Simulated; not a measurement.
# C₂H₄BrNO: one species, many methods

An exercise on one series of results from a longer session: the logs are not shown, and one member is left open.

Computed with an electronic-structure code, Gaussian basis. Level: functionals in def2-TZVPP, the program's frozen cores in correlated methods.

Plan: LDA (SPW92), PBE-D4, revPBE-D4, BLYP-D4, r2SCAN-D4, B97M-V, PBE0-D4, B3LYP-D4, r2SCANh-D4, r2SCAN0-D4, HSE06-D4, BHLYP-D4, CAM-B3LYP-D4, LC-ωPBE, ωB97X-V, ωB97M-V, B2PLYP, PBE-QIDH; CCSD(T)/def2-SVP; CCSD(T)/def2-TZVPP; MP2/def2-QZVPP; extrapolation to the limit; RPA on PBE.

**The relaxed structure**

The geometry comes from an earlier relaxation with PBE0-D4 in a triple-zeta def2 set; it is a stationary point, not always the lowest conformer.

SMILES `COC(=N)Br`, 9 atoms, charge 0, spin multiplicity 1.

Atoms are counted from 1 here; the program's logs count them from 0.

Bond lengths: C1–O2 1.420 Å, C1–H6 1.087 Å, C1–H7 1.094 Å, C1–H8 1.094 Å, O2–C3 1.335 Å, C3–N4 1.250 Å, C3–Br5 1.893 Å, N4–H9 1.017 Å. Angles: O2–C1–H6 105.8°, O2–C1–H7 110.9°, O2–C1–H8 110.9°, H6–C1–H7 109.6°, H6–C1–H8 109.6°, H7–C1–H8 109.9°, C1–O2–C3 116.1°, O2–C3–N4 131.5°, O2–C3–Br5 108.6°, N4–C3–Br5 119.9°, C3–N4–H9 113.1°.

The first run:

File in.yaml:

```yaml
crystal:
  periodic: [false, false, false]
  atoms:
    - {symbol: C, position_ang: [-0.866521, -0.806889, 0.082833]}
    - {symbol: O, position_ang: [-0.663347, 0.568807, -0.202653]}
    - {symbol: C, position_ang: [0.601048, 0.995661, -0.161876]}
    - {symbol: N, position_ang: [1.669881, 0.397782, 0.086951]}
    - {symbol: Br, position_ang: [0.627916, 2.843820, -0.572283]}
    - {symbol: H, position_ang: [-1.938595, -0.969590, 0.004048]}
    - {symbol: H, position_ang: [-0.532140, -1.049346, 1.095443]}
    - {symbol: H, position_ang: [-0.345482, -1.437607, -0.642894]}
    - {symbol: H, position_ang: [1.535640, -0.588837, 0.293330]}
basis:
  gaussian: {orbitals: def2-TZVPP}
hamiltonian: {xc: lda}
output: {orbitals: {seedname: orbitals}}
```

Launch:

```sh
> dft run in.yaml --threads 4 --pin off --events-out ev --progress --plain --max-ram 10444MiB
```

Among the steps run: LDA; PBE-D4 (GGA); revPBE-D4 (GGA); BLYP-D4 (GGA); r2SCAN-D4 (meta-GGA); B97M-V (meta-GGA); B3LYP-D4 (hybrid); r2SCANh-D4 (hybrid); r2SCAN0-D4 (hybrid); HSE06-D4 (hybrid); BHLYP-D4 (hybrid); CAM-B3LYP-D4 (range-separated); LC-ωPBE (range-separated); ωB97X-V (range-separated); ωB97M-V (range-separated); B2PLYP (double hybrid); PBE-QIDH (double hybrid).

One table of the session follows, with a row left open; its other results are not shown here.

It belongs to the step «Orbital energies across the functionals». 

```
  functional  HOMO (eV)  gap (eV)
 LDA (SPW92)      -6.79      5.62
      PBE-D4      -6.65      5.69
   revPBE-D4      -6.60      5.73
     BLYP-D4      -6.51      5.62
   r2SCAN-D4      -7.01      6.30
      B97M-V      -7.15      6.53
     PBE0-D4      -8.10      8.17
    B3LYP-D4      -7.83      7.60
  r2SCANh-D4      -7.54      7.22
  r2SCAN0-D4      -8.30      8.53
    HSE06-D4      -7.70      7.39
    BHLYP-D4      -9.23     10.32
CAM-B3LYP-D4      -9.44     10.58
     LC-ωPBE     -10.83     13.29
     ωB97X-V     -10.45     12.74
     ωB97M-V          ?         ?
```

Estimate the missing values for ωB97M-V.

As computed: HOMO (eV): -10.33; gap (eV): 12.37. In the column «HOMO (eV)» it lies between ωB97X-V (-10.45) and CAM-B3LYP-D4 (-9.44).

Run times: 22 of the runs behind this (inputs of 9 atoms) took 0.95 to 93 s of wall time each (median 3 s), on 4 threads of Intel Xeon Platinum 8488C. Of these: BLYP-D4/def2-TZVPP single point, 1.4 s; PBE0-D4/def2-TZVPP single point, 1.9 s; CAM-B3LYP-D4/def2-TZVPP single point, 2.8 s; r2SCAN0-D4/def2-TZVPP single point, 3.2 s; CCSD(T)/def2-SVP single point, 4.9 s; CCSD(T)/def2-TZVPP single point, 93 s. Each time covers all that its run computed. The hosts were shared, so the times are rough. The program was a development build.
